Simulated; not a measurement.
# NbPdO2: a trial structure relaxed, part 2 of 4

Aim: relax NbPdO2 from this start, MAX phase (211) type (P6_3/mmc, No. 194), and see where it ends.

DFT PBE, scalar-relativistic, plane waves, PAW.

## (3) Rough relaxation on the coarse mesh

input.yaml: that of step 2 with these lines changed.

```diff
@@ -27 +27,6 @@
   eigenvalues: true
+relax:
+  adjacent_minimum: "off"
+  f_tol: 0.04
+  max_steps: 70
+  cell: { stress_tol: 0.4 }
```

Launch:

```
$ dft run input.yaml --threads 1 --pin off --max-ram 2560MiB --backend cpu --events-out ev --progress --plain --runs-dir out
```

What it wrote:

```text
Warning: RAYON_NUM_THREADS=1 ignored (pool sized by the plan → 1); use --threads N
Engine: dft, aarch64-unknown-linux-gnu
Pseudopotentials: kind: paw
Pseudopotential: Nb, paw, valence charge 13, recommended cutoff 420 eV (normal), Nb.paw
Pseudopotential: Pd, paw, valence charge 18, recommended cutoff 420 eV (normal), Pd.paw
Pseudopotential: O, paw, valence charge 6, recommended cutoff 420 eV (normal), O.paw
Functional definition: PBE
  parameter kappa = 0.804
  parameter beta = 0.06672455060314922
  exchange = pbe_x(kappa = kappa, mu = beta*pi^2/3)
  correlation = pbe_c(beta = beta)
Crystal: 8 atoms, lattice volume = 84.766 Å³
Basis set: ecut = 420 eV, 1673 PW (Γ), exchange–correlation on 40×40×180 points (8 copies of the dense FFT grid, shifted against one another)
Bands: 52, of which v1, the nominal top of the filled ones, is band 43 counted from 1 (42 counted from 0)
Symmetry: 24 space group operations
Space group: P63/mmc (ITA 194), of the structure as read, at distance tolerance 4.4e-5 Å
k-points: 14 of 72
Non-local potential: Nb, projectors of the file, l = 0: 3, l = 1: 2, l = 2: 2, l = 3: 1
Non-local potential: Pd, projectors of the file, l = 0: 2, l = 1: 2, l = 2: 2, l = 3: 1
Non-local potential: O, projectors of the file, l = 0: 2, l = 1: 2, l = 2: 1
PAW form: soft (Blöchl's): semilocal exchange-correlation on the pseudo side does not see the compensation charge
PAW one-centre angular grid: Nb, 590 points (default); XC on 64 Gauss nodes
PAW one-centre angular grid: Pd, 590 points (default); XC on 64 Gauss nodes
PAW one-centre angular grid: O, 110 points (default); XC on 64 Gauss nodes
Initial density: superposition of atomic densities (neutral atoms: chi_scale 0, normalization atom), corrected by the library's trained network
Initial wavefunctions: pseudopotential atomic-orbital guess
Functional: x = pbe(κ = 0.804, μ = 0.2195149727645171), c = pbe(β = 0.06672455060314922)
SCF iter   1: F=—  HF=-25307.715815 eV  |F-HF|=—  |Δ(HF+E_count)|=         —  Δρ=2.81e-2  dr2=1.81e0  ethr=1.77e-3  ⟨swp⟩=5.9  Hψ=2597  notcnv=0
preconditioner: auto → Kerker (q_TF=auto, 2.735 Å⁻¹)  [metal: Δε(μ)=0.052 eV  Ē_g=13.402 eV  σ=0.100 eV  W_gap=0.29  n_scr=28 (ndim 8)  ℏωp=32.8 eV  f_vac=0.000  D(μ)=6.92/eV (n_scr^D=80)]
SCF iter   2: F=—  HF=-25307.588687 eV  |F-HF|=—  |Δ(HF+E_count)|=   1.27e-1  Δρ=1.32e-2  dr2=5.17e-1  ethr=1.77e-3  ⟨swp⟩=1.1  Hψ=842  notcnv=0
SCF iter   3: F=—  HF=-25307.539970 eV  |F-HF|=—  |Δ(HF+E_count)|=   4.87e-2  Δρ=3.26e-3  dr2=1.87e-2  ethr=6.01e-4  ⟨swp⟩=2.0  Hψ=804  notcnv=0  defer=15
SCF iter   4: F=—  HF=-25307.537782 eV  |F-HF|=—  |Δ(HF+E_count)|=   2.19e-3  Δρ=7.40e-4  dr2=1.52e-3  ethr=2.17e-5  ⟨swp⟩=2.3  Hψ=1022  notcnv=0  defer=16
SCF iter   5: F=—  HF=-25307.537684 eV  |F-HF|=—  |Δ(HF+E_count)|=   9.78e-5  Δρ=2.45e-4  dr2=4.93e-5  ethr=1.76e-6  ⟨swp⟩=1.6  Hψ=776  notcnv=0  defer=16
SCF iter   6: F=—  HF=-25307.537671 eV  |F-HF|=—  |Δ(HF+E_count)|=   1.29e-5  Δρ=6.82e-5  dr2=3.05e-6  ethr=5.74e-8  ⟨swp⟩=2.1  Hψ=1105  notcnv=0  defer=27
SCF iter   7: F=—  HF=-25307.537672 eV  |F-HF|=—  |Δ(HF+E_count)|=   2.85e-7  Δρ=1.75e-5  dr2=3.27e-7  ethr=3.55e-9  ⟨swp⟩=2.0  Hψ=1035  notcnv=0  defer=27
SCF iter   8: F=-25307.537672 eV  HF=-25307.537672 eV  |F-HF|=4.75e-9  |Δ(HF+E_count)|=   2.21e-8  Δρ=3.47e-6  dr2=1.38e-8  ethr=1.16e-10  ⟨swp⟩=8.6  Hψ=2636  notcnv=0
SCF 1 converged in 8 iterations: F = -25307.537672 eV  dr2 = 1.38e-8
relax step   1: F+E_penalty+E_count = -25307.53767170 eV  Δ(F+E_penalty+E_count) = +0.000e0 eV  max|allowed force component| = 5.091e0 eV/Å  Δτ_max = 0.0000 Å  P = +54.417 GPa  Ω = 84.766 Å³  (8 SCF iters, dr2 threshold 1.00e-7 eV, accepted)
Crystal: 8 atoms, lattice volume = 94.889 Å³
Basis set: ecut = 420 eV, 1843 PW (Γ), exchange–correlation on 40×40×180 points (8 copies of the dense FFT grid, shifted against one another)
Initial density: handed on by an earlier stage of this run
Initial wavefunctions: those handed on with the density
SCF iter   1: F=—  HF=-25315.100375 eV  |F-HF|=—  |Δ(HF+E_count)|=         —  Δρ=1.38e-1  dr2=7.65e1  ethr=3.10e-3  ⟨swp⟩=6.2  Hψ=2281  notcnv=0
preconditioner: auto → Kerker (q_TF=auto, 2.684 Å⁻¹)  [metal: Δε(μ)=0.005 eV  Ē_g=13.396 eV  σ=0.100 eV  W_gap=0.03  n_scr=40 (ndim 8)  ℏωp=31.0 eV  f_vac=0.000  D(μ)=11.07/eV (n_scr^D=150)]
SCF iter   2: F=—  HF=-25311.876702 eV  |F-HF|=—  |Δ(HF+E_count)|=    3.22e0  Δρ=6.24e-2  dr2=2.27e1  ethr=3.10e-3  ⟨swp⟩=2.1  Hψ=1090  notcnv=0  defer=37
SCF iter   3: F=—  HF=-25310.588125 eV  |F-HF|=—  |Δ(HF+E_count)|=    1.29e0  Δρ=2.42e-2  dr2=6.54e-1  ethr=3.10e-3  ⟨swp⟩=2.2  Hψ=910  notcnv=0  defer=38
SCF iter   4: F=—  HF=-25310.488388 eV  |F-HF|=—  |Δ(HF+E_count)|=   9.97e-2  Δρ=9.56e-3  dr2=2.59e-1  ethr=7.61e-4  ⟨swp⟩=2.4  Hψ=1118  notcnv=0  defer=30
SCF iter   5: F=—  HF=-25310.468711 eV  |F-HF|=—  |Δ(HF+E_count)|=   1.97e-2  Δρ=2.23e-3  dr2=9.34e-3  ethr=3.01e-4  ⟨swp⟩=1.3  Hψ=761  notcnv=0  defer=30
SCF iter   6: F=—  HF=-25310.467883 eV  |F-HF|=—  |Δ(HF+E_count)|=   8.28e-4  Δρ=9.39e-4  dr2=1.01e-3  ethr=1.09e-5  ⟨swp⟩=2.1  Hψ=1003  notcnv=0  defer=30
SCF iter   7: F=—  HF=-25310.467932 eV  |F-HF|=—  |Δ(HF+E_count)|=   4.92e-5  Δρ=3.13e-4  dr2=1.17e-4  ethr=1.17e-6  ⟨swp⟩=2.4  Hψ=1057  notcnv=0  defer=30
SCF iter   8: F=—  HF=-25310.467867 eV  |F-HF|=—  |Δ(HF+E_count)|=   6.50e-5  Δρ=6.34e-5  dr2=3.71e-6  ethr=1.36e-7  ⟨swp⟩=1.0  Hψ=709  notcnv=0  defer=30
SCF iter   9: F=—  HF=-25310.467868 eV  |F-HF|=—  |Δ(HF+E_count)|=   5.27e-7  Δρ=3.54e-5  dr2=1.68e-6  ethr=9.30e-10  ⟨swp⟩=9.9  Hψ=2825  notcnv=0
SCF iter  10: F=-25310.467868 eV  HF=-25310.467868 eV  |F-HF|=2.24e-8  |Δ(HF+E_count)|=   1.22e-7  Δρ=3.64e-6  dr2=3.03e-8  ethr=9.30e-10  ⟨swp⟩=4.1  Hψ=2156  notcnv=0
the search or the solves at the SCF's close seem to have found levels that the self-consistency loop had missed (the run counts 3). By its estimate they hold under 1e-12 electrons; where the run keeps them, the occupations were computed again with them
SCF 2 converged in 10 iterations: F = -25310.467868 eV  dr2 = 3.03e-8
relax step   2: F+E_penalty+E_count = -25310.46786777 eV  Δ(F+E_penalty+E_count) = -2.930e0 eV  max|allowed force component| = 3.017e0 eV/Å  Δτ_max = 0.0561 Å  P = +12.063 GPa  Ω = 94.889 Å³  energy of the carried Pulay correction = -3.810e-2 eV  (10 SCF iters, dr2 threshold 8.00e-7 eV, accepted)
Crystal: 8 atoms, lattice volume = 95.232 Å³
Basis set: ecut = 420 eV, 1817 PW (Γ), exchange–correlation on 40×40×180 points (8 copies of the dense FFT grid, shifted against one another)
SCF iter   1: F=—  HF=-25315.225492 eV  |F-HF|=—  |Δ(HF+E_count)|=         —  Δρ=1.07e-1  dr2=3.66e1  ethr=3.10e-3  ⟨swp⟩=6.3  Hψ=2353  notcnv=0
preconditioner: auto → Kerker (q_TF=auto, 2.682 Å⁻¹)  [metal: Δε(μ)=0.051 eV  Ē_g=12.966 eV  σ=0.100 eV  W_gap=0.27  n_scr=40 (ndim 8)  ℏωp=30.9 eV  f_vac=0.000  D(μ)=9.64/eV (n_scr^D=112)]
SCF iter   2: F=—  HF=-25313.410446 eV  |F-HF|=—  |Δ(HF+E_count)|=    1.82e0  Δρ=5.12e-2  dr2=1.24e1  ethr=3.10e-3  ⟨swp⟩=2.1  Hψ=1100  notcnv=0  defer=30
SCF iter   3: F=—  HF=-25312.791249 eV  |F-HF|=—  |Δ(HF+E_count)|=   6.19e-1  Δρ=2.73e-2  dr2=6.23e-1  ethr=3.10e-3  ⟨swp⟩=2.1  Hψ=858  notcnv=0  defer=30
SCF iter   4: F=—  HF=-25312.741457 eV  |F-HF|=—  |Δ(HF+E_count)|=   4.98e-2  Δρ=6.07e-3  dr2=1.91e-1  ethr=7.25e-4  ⟨swp⟩=2.0  Hψ=913  notcnv=0  defer=33
SCF iter   5: F=—  HF=-25312.730728 eV  |F-HF|=—  |Δ(HF+E_count)|=   1.07e-2  Δρ=3.03e-3  dr2=4.81e-2  ethr=2.23e-4  ⟨swp⟩=1.0  Hψ=695  notcnv=0  defer=33
SCF iter   6: F=—  HF=-25312.727856 eV  |F-HF|=—  |Δ(HF+E_count)|=   2.87e-3  Δρ=6.03e-4  dr2=1.96e-3  ethr=5.59e-5  ⟨swp⟩=1.4  Hψ=704  notcnv=0  defer=33
SCF iter   7: F=—  HF=-25312.727756 eV  |F-HF|=—  |Δ(HF+E_count)|=   9.97e-5  Δρ=2.06e-4  dr2=6.59e-5  ethr=2.28e-6  ⟨swp⟩=1.8  Hψ=796  notcnv=0  defer=33
SCF iter   8: F=—  HF=-25312.727765 eV  |F-HF|=—  |Δ(HF+E_count)|=   8.53e-6  Δρ=4.27e-5  dr2=3.29e-6  ethr=7.67e-8  ⟨swp⟩=1.9  Hψ=875  notcnv=0  defer=33
SCF iter   9: F=-25312.727765 eV  HF=-25312.727765 eV  |F-HF|=2.15e-7  |Δ(HF+E_count)|=   1.91e-7  Δρ=1.07e-5  dr2=2.80e-7  ethr=9.30e-10  ⟨swp⟩=10.2  Hψ=2597  notcnv=0
SCF 3 converged in 9 iterations: F = -25312.727765 eV  dr2 = 2.80e-7
relax step   3: F+E_penalty+E_count = -25312.72776464 eV  Δ(F+E_penalty+E_count) = -2.260e0 eV  max|allowed force component| = 3.395e0 eV/Å  Δτ_max = 0.1645 Å  P = -0.336 GPa  Ω = 95.232 Å³  energy of the carried Pulay correction = -3.931e-2 eV  (9 SCF iters, dr2 threshold 8.00e-7 eV, accepted)
[... from here on, the SCF cycles and remarks between the steps are left out ...]
relax step   4: F+E_penalty+E_count = -25314.81795356 eV  Δ(F+E_penalty+E_count) = -2.090e0 eV  max|allowed force component| = 4.036e0 eV/Å  Δτ_max = 0.1391 Å  P = -2.159 GPa  Ω = 93.787 Å³  energy of the carried Pulay correction = -3.416e-2 eV  (9 SCF iters, dr2 threshold 8.00e-7 eV, accepted)
relax step   5: F+E_penalty+E_count = -25317.70009851 eV  Δ(F+E_penalty+E_count) = -2.882e0 eV  max|allowed force component| = 3.154e0 eV/Å  Δτ_max = 0.1952 Å  P = -0.384 GPa  Ω = 92.180 Å³  energy of the carried Pulay correction = -2.833e-2 eV  (8 SCF iters, dr2 threshold 8.00e-7 eV, accepted)
relax step   6: F+E_penalty+E_count = -25319.55766184 eV  Δ(F+E_penalty+E_count) = -1.858e0 eV  max|allowed force component| = 1.275e0 eV/Å  Δτ_max = 0.1960 Å  P = +9.063 GPa  Ω = 91.409 Å³  energy of the carried Pulay correction = -2.549e-2 eV  (8 SCF iters, dr2 threshold 8.00e-7 eV, accepted)
relax step   7: F+E_penalty+E_count = -25320.34183496 eV  Δ(F+E_penalty+E_count) = -7.842e-1 eV  max|allowed force component| = 4.801e-1 eV/Å  Δτ_max = 0.1231 Å  P = +11.879 GPa  Ω = 93.914 Å³  energy of the carried Pulay correction = -3.461e-2 eV  (9 SCF iters, dr2 threshold 8.00e-7 eV, accepted)
relax step   8: F+E_penalty+E_count = -25320.72328738 eV  Δ(F+E_penalty+E_count) = -3.815e-1 eV  max|allowed force component| = 2.400e-2 eV/Å  Δτ_max = 0.0223 Å  P = +4.645 GPa  Ω = 97.805 Å³  energy of the carried Pulay correction = -4.829e-2 eV  (7 SCF iters, dr2 threshold 8.00e-7 eV, accepted)
relax step   9: F+E_penalty+E_count = -25320.81508789 eV  Δ(F+E_penalty+E_count) = -9.180e-2 eV  max|allowed force component| = 1.421e-1 eV/Å  Δτ_max = 0.0331 Å  P = -0.169 GPa  Ω = 101.620 Å³  energy of the carried Pulay correction = -6.115e-2 eV  (9 SCF iters, dr2 threshold 8.00e-7 eV, accepted)
relax step  10: F+E_penalty+E_count = -25320.81731898 eV  Δ(F+E_penalty+E_count) = -2.231e-3 eV  max|allowed force component| = 3.162e-2 eV/Å  Δτ_max = 0.0153 Å  P = -0.012 GPa  Ω = 102.327 Å³  energy of the carried Pulay correction = -6.348e-2 eV  (7 SCF iters, dr2 threshold 8.00e-7 eV, accepted)
relax step  11: F+E_penalty+E_count = -25321.00022709 eV  Δ(F+E_penalty+E_count) = -1.829e-1 eV  max|allowed force component| = 3.794e-2 eV/Å  Δτ_max = 0.0000 Å  P = +2.427 GPa  Ω = 102.327 Å³  stress off target by 3.84e0 GPa  SCF on the basis re-selected at this cell (its energy is not comparable with the rows above)  (7 SCF iters)
relax step  12: F+E_penalty+E_count = -25321.02796806 eV  Δ(F+E_penalty+E_count) = -2.774e-2 eV  max|allowed force component| = 7.360e-2 eV/Å  Δτ_max = 0.0261 Å  P = -0.024 GPa  Ω = 105.494 Å³  energy of the carried Pulay correction = -1.097e-2 eV  (9 SCF iters, dr2 threshold 8.00e-7 eV, accepted)
relax step  13: F+E_penalty+E_count = -25321.02754365 eV  Δ(F+E_penalty+E_count) = +4.244e-4 eV  max|allowed force component| = 7.094e-3 eV/Å  Δτ_max = 0.0148 Å  P = +0.016 GPa  Ω = 106.526 Å³  energy of the carried Pulay correction = -1.517e-2 eV  (7 SCF iters, dr2 threshold 3.39e-7 eV, accepted)
relax step  14: F+E_penalty+E_count = -25321.04599981 eV  Δ(F+E_penalty+E_count) = -1.846e-2 eV  max|allowed force component| = 8.478e-3 eV/Å  Δτ_max = 0.0000 Å  P = +0.079 GPa  Ω = 106.526 Å³  stress off target by 4.51e-1 GPa  SCF on the basis re-selected at this cell (its energy is not comparable with the rows above)  (6 SCF iters)
relax step  15: F+E_penalty+E_count = -25321.04516183 eV  Δ(F+E_penalty+E_count) = +8.380e-4 eV  max|allowed force component| = 2.525e-3 eV/Å  Δτ_max = 0.0061 Å  P = -0.058 GPa  Ω = 107.103 Å³  energy of the carried Pulay correction = -1.767e-3 eV  (6 SCF iters, dr2 threshold 5.07e-7 eV, accepted)
iter 1 solved again at ethr=2.93e-7 eV; its pass at ethr=3.10e-3 eV (dr2=2.52e-4 eV) is discarded
SCF iter   1: F=—  HF=-25321.046855 eV  |F-HF|=—  |Δ(HF+E_count)|=         —  Δρ=1.25e-4  dr2=9.48e-7  ethr=2.93e-7  ⟨swp⟩=3.0  Hψ=4372  notcnv=0
preconditioner: auto → Kerker (q_TF=auto, 2.630 Å⁻¹)  [metal: Δε(μ)=0.011 eV  Ē_g=8.569 eV  σ=0.100 eV  W_gap=0.06  n_scr=30 (ndim 8)  ℏωp=26.4 eV  f_vac=0.001  D(μ)=13.16/eV (n_scr^D=188)]
SCF iter   2: F=—  HF=-25321.047058 eV  |F-HF|=—  |Δ(HF+E_count)|=   2.03e-4  Δρ=6.37e-5  dr2=2.76e-7  ethr=1.10e-9  ⟨swp⟩=2.0  Hψ=1182  notcnv=0
SCF iter   3: F=—  HF=-25321.047090 eV  |F-HF|=—  |Δ(HF+E_count)|=   3.26e-5  Δρ=5.61e-6  dr2=2.90e-8  ethr=3.21e-10  ⟨swp⟩=2.0  Hψ=1034  notcnv=0
SCF iter   4: F=—  HF=-25321.047090 eV  |F-HF|=—  |Δ(HF+E_count)|=   1.08e-7  Δρ=1.99e-6  dr2=1.15e-8  ethr=3.38e-11  ⟨swp⟩=2.5  Hψ=1058  notcnv=0
iter 5 did not close the SCF: its close was put off for the readings that it lacked (scf_convergence_deferred on its scf_iter line)
SCF iter   5: F=-25321.047090 eV  HF=-25321.047090 eV  |F-HF|=2.84e-10  |Δ(HF+E_count)|=   8.40e-9  Δρ=8.70e-7  dr2=5.99e-10  ethr=1.34e-11  ⟨swp⟩=1.1  Hψ=730  notcnv=0
SCF iter   6: F=-25321.047090 eV  HF=-25321.047090 eV  |F-HF|=5.09e-11  |Δ(HF+E_count)|=  5.09e-11  Δρ=3.16e-7  dr2=1.37e-10  ethr=1.00e-12  ⟨swp⟩=1.6  Hψ=2093  notcnv=0
SCF 16 converged in 6 iterations: F = -25321.047090 eV  dr2 = 1.37e-10
relax step  16: F+E_penalty+E_count = -25321.04709043 eV  Δ(F+E_penalty+E_count) = -1.929e-3 eV  max|allowed force component| = 2.512e-3 eV/Å  Δτ_max = 0.0000 Å  P = -0.055 GPa  Ω = 107.103 Å³  stress off target by 9.49e-2 GPa  SCF on the basis re-selected at this cell (its energy is not comparable with the rows above)  (6 SCF iters)
basis re-selected at this cell: Δ(F+E_penalty+E_count) = -1.929e-3 eV, ΔP = +0.003 GPa vs the last step (what re-selecting the basis moved, of the pressure what is left beyond the Pulay correction that the steps carried, after the strain that the cell walked since its last selection, with what the two solves' SCF thresholds leave and, on support functions, any second-order correction that the steps lacked; it is no measure of the basis error at this ecutwfc). This SCF's stress stands 9.49e-2 GPa from its target on what of the cell is left free (relax.cell.stress_tol is 4.00e-1 GPa) and its largest allowed force component is 2.51e-3 eV/Å (relax.f_tol is 4.00e-2 eV/Å): within both
SCF converged after 6 iterations
Free energy (F): -25321.047090 eV
Harris-Foulkes:  -25321.047090 eV  (|F-HF|=5.09e-11)
Internal energy: -25320.981297 eV  (E = F + TS)
E sigma→0 (E₀):  -25321.014194 eV
Entropy (-TS):   -0.065793 eV (-8.224 meV/atom)
Fermi energy:    12.721020 eV
--- Per-component energies (eV) ---
  E_band       = -698.509491
  E_kinetic    = 2518.560290
  E_local      = -7458.841236  (includes V_loc(G=0)·N_el)
  E_nonlocal   = 866.871858
  E_hartree    = 2806.870550
  E_xc         = -979.937966
  E_vxc        = -1220.650183  (∫ρ·V_xc dr)
  E_paw        = -14280.451968  (= ΣΔE_a)
  E_vpaw       = -1018.200918  (= ΣTr[D̂ρ^β])
  E_aug_tail   = 0.010043  (compensation charges beyond the density's cutoff)
  E_ewald      = -8794.062868
  E_smearing   = -0.065793  (= −TS)
  E_closure    = 0.000000  (closes the sum)
  Σ components = -25321.047090   (vs F -25321.047090, Δ=0.00e0)
--- Forces (eV/Å), atoms counted from 1 ---
  atom   1  Nb    -0.00000000    -0.00000000     0.00000000
  atom   2  Nb     0.00000000     0.00000000    -0.00000000
  atom   3  Pd    -0.00000000     0.00000000     0.00000000
  atom   4  Pd     0.00000000     0.00000000     0.00000000
  atom   5  O      0.00000000     0.00000000    -0.00251185
  atom   6  O      0.00000000    -0.00000000    -0.00251185
  atom   7  O     -0.00000000    -0.00000000     0.00251185
  atom   8  O      0.00000000     0.00000000     0.00251185
  max |Σ_I F_I| component: 9.25e-17 eV/Å
--- Stress (GPa, compression-positive) ---
       -0.094874      -0.000000      -0.000000
       -0.000000      -0.094874       0.000000
       -0.000000       0.000000       0.026246
  P = ⅓ Tr σ = -0.0545 GPa (-0.545 kbar)
--- Band table (eV; the first three rows and the last of 14) ---
  k-point 0: bands = ["-70.1548", "-70.1548", "-42.5939", "-42.5939", "-35.9198", "-35.9198", "-35.9198", "-35.9198", "-35.7461", "-35.7461", "-18.9320", "-18.9319", "-18.0903", "-18.0903", "-18.0903", "-18.0903", "-6.7027", "-6.6947", "-5.0989", "-5.0864", "5.7372", "5.9848", "8.0830", "8.0830", "8.0893", "8.0893", "8.2775", "9.1559", "9.1559", "9.1690", "9.1690", "9.3993", "9.5185", "10.0615", "11.2733", "11.2733", "11.2838", "11.2838", "12.2687", "12.6342", "12.6342", "12.6353", "12.6353", "13.6845", "13.8210", "14.6688", "15.8389", "15.8389", "15.8540", "15.8540", "16.6330", "16.7054"]
  k-point 1: bands = ["-70.1548", "-70.1548", "-42.5939", "-42.5939", "-35.9198", "-35.9198", "-35.9198", "-35.9198", "-35.7461", "-35.7461", "-18.9319", "-18.9319", "-18.0903", "-18.0903", "-18.0903", "-18.0903", "-6.6987", "-6.6987", "-5.0926", "-5.0926", "5.8506", "5.8506", "8.0860", "8.0860", "8.0860", "8.0860", "8.6858", "8.6858", "9.1623", "9.1623", "9.1623", "9.1623", "9.9440", "9.9440", "11.2786", "11.2786", "11.2786", "11.2786", "12.6347", "12.6347", "12.6347", "12.6347", "12.7681", "12.7681", "14.4646", "14.4646", "15.8463", "15.8463", "15.8463", "15.8463", "16.7144", "16.7144"]
  k-point 2: bands = ["-70.1508", "-70.1508", "-42.5476", "-42.5476", "-35.9612", "-35.9612", "-35.9302", "-35.9302", "-35.7410", "-35.7410", "-18.8389", "-18.8388", "-18.4703", "-18.4703", "-18.1633", "-18.1633", "-6.3668", "-6.3606", "-5.2441", "-5.2357", "6.1196", "6.3181", "7.6312", "7.6373", "8.0411", "8.3623", "8.4885", "8.4961", "8.7755", "8.7842", "9.3924", "9.8756", "10.0101", "10.4573", "11.0932", "11.1447", "11.6968", "11.7015", "12.1112", "12.3374", "12.5512", "12.5584", "12.6754", "13.2616", "13.4368", "13.5367", "16.0157", "16.0302", "16.1192", "16.2636", "16.5828", "16.7401"]
  k-point 13: bands = ["-70.1367", "-70.1367", "-42.3822", "-42.3822", "-36.0356", "-36.0356", "-36.0356", "-36.0356", "-35.7235", "-35.7235", "-19.2159", "-19.2159", "-18.9061", "-18.9061", "-18.4963", "-18.4963", "-5.7516", "-5.7516", "-5.3038", "-5.3038", "6.0502", "6.0502", "7.6594", "7.6594", "7.7057", "7.7057", "8.2433", "8.2433", "9.1921", "9.1921", "9.2406", "9.2406", "11.3212", "11.3212", "11.3241", "11.3241", "11.6956", "11.6956", "11.8240", "11.8240", "12.3157", "12.3157", "12.7206", "12.7206", "15.2910", "15.2910", "17.8652", "17.8652", "18.1953", "18.1953", "18.4294", "18.4294"]
--- Relaxed structure (13 steps of the walk, 13 accepted, 3 SCFs on fresh bases) ---
  F+E_penalty+E_count = -25321.04709043 eV   max|allowed force component| = 2.512e-3 eV/Å   (the final SCF, on the basis selected at the relaxed cell)
  cell:  # Å, volume = 107.1031 Å³
    - [2.92103596178602, -1.3078090946325778e-33, -9.808568209744334e-34]
    - [-1.46051798089301, 2.529691348274604, -1.4665678284211158e-34]
    - [1.097462177307738e-33, -3.383841713365523e-33, 14.494308676720758]
  atoms:
    - { symbol: Nb, position: [0.3333333333333333, 0.6666666666666666, 0.7499999999999999] }
    - { symbol: Nb, position: [0.6666666666666666, 0.3333333333333333, 0.24999999999999997] }
    - { symbol: Pd, position: [3.011486385211216e-32, 1.0195122227203263e-33, 0.49999999999999994] }
    - { symbol: Pd, position: [2.3659755447271118e-32, 5.473432469327287e-34, -3.118550699129326e-19] }
    - { symbol: O, position: [0.3333333333333333, 0.6666666666666666, 0.3347746950647514] }
    - { symbol: O, position: [0.6666666666666666, 0.3333333333333333, 0.8347746950647515] }
    - { symbol: O, position: [0.6666666666666666, 0.3333333333333333, 0.6652253049352482] }
    - { symbol: O, position: [0.3333333333333333, 0.6666666666666666, 0.16522530493524842] }
```

It took 86 s on 1 thread of Arm Neoverse V1, shared host; peak memory 0.36 GiB.

Step by step:

| step | E - E(step 1) (eV/cell) | largest force component (eV/Å) | pressure (GPa) | volume (Å³) |
| --- | --- | --- | --- | --- |
| 1 | 0.0000 | 5.0909 | 54.42 | 84.77 |
| 2 | -2.9302 | 3.0173 | 12.06 | 94.89 |
| 3 | -5.1901 | 3.3954 | -0.34 | 95.23 |
| 4 | -7.2803 | 4.0358 | -2.16 | 93.79 |
| 5 | -10.1624 | 3.1536 | -0.38 | 92.18 |
| 6 | -12.0200 | 1.2755 | 9.06 | 91.41 |
| 7 | -12.8042 | 0.4801 | 11.88 | 93.91 |
| 8 | -13.1856 | 0.0240 | 4.64 | 97.80 |
| 9 | -13.2774 | 0.1421 | -0.17 | 101.62 |
| 10 | -13.2796 | 0.0316 | -0.01 | 102.33 |
| 11 | -13.4626 | 0.0379 | 2.43 | 102.33 |
| 12 | -13.4903 | 0.0736 | -0.02 | 105.49 |
| 13 | -13.4899 | 0.0071 | 0.02 | 106.53 |
| 14 | -13.5083 | 0.0085 | 0.08 | 106.53 |
| 15 | -13.5075 | 0.0025 | -0.06 | 107.10 |
| 16 | -13.5094 | 0.0025 | -0.05 | 107.10 |

Step 1 is the start. Steps 11, 14, 16 each repeat the geometry before them on a plane-wave basis chosen anew, so the energy can jump there without any move.

|  | before | after | change |
| --- | --- | --- | --- |
| a (Å) | 2.797 | 2.921 | +4.5 % |
| b (Å) | 2.797 | 2.921 | +4.5 % |
| c (Å) | 12.516 | 14.494 | +15.8 % |
| volume (Å³/atom) | 10.60 | 13.39 | +26.4 % |
| shortest distance (Å) | 1.940 | 2.087 | +7.5 % |
| space group (0.01 Å) | P6_3/mmc | P6_3/mmc | same |

The end holds layers, chains or molecules that no bond joins, and this functional has no dispersion term, so the space between them comes out too large.

Forces and stress were held to the start's 24 operations: a distortion of lower symmetry was not tested.

(Part 2 of 4 ends here.)
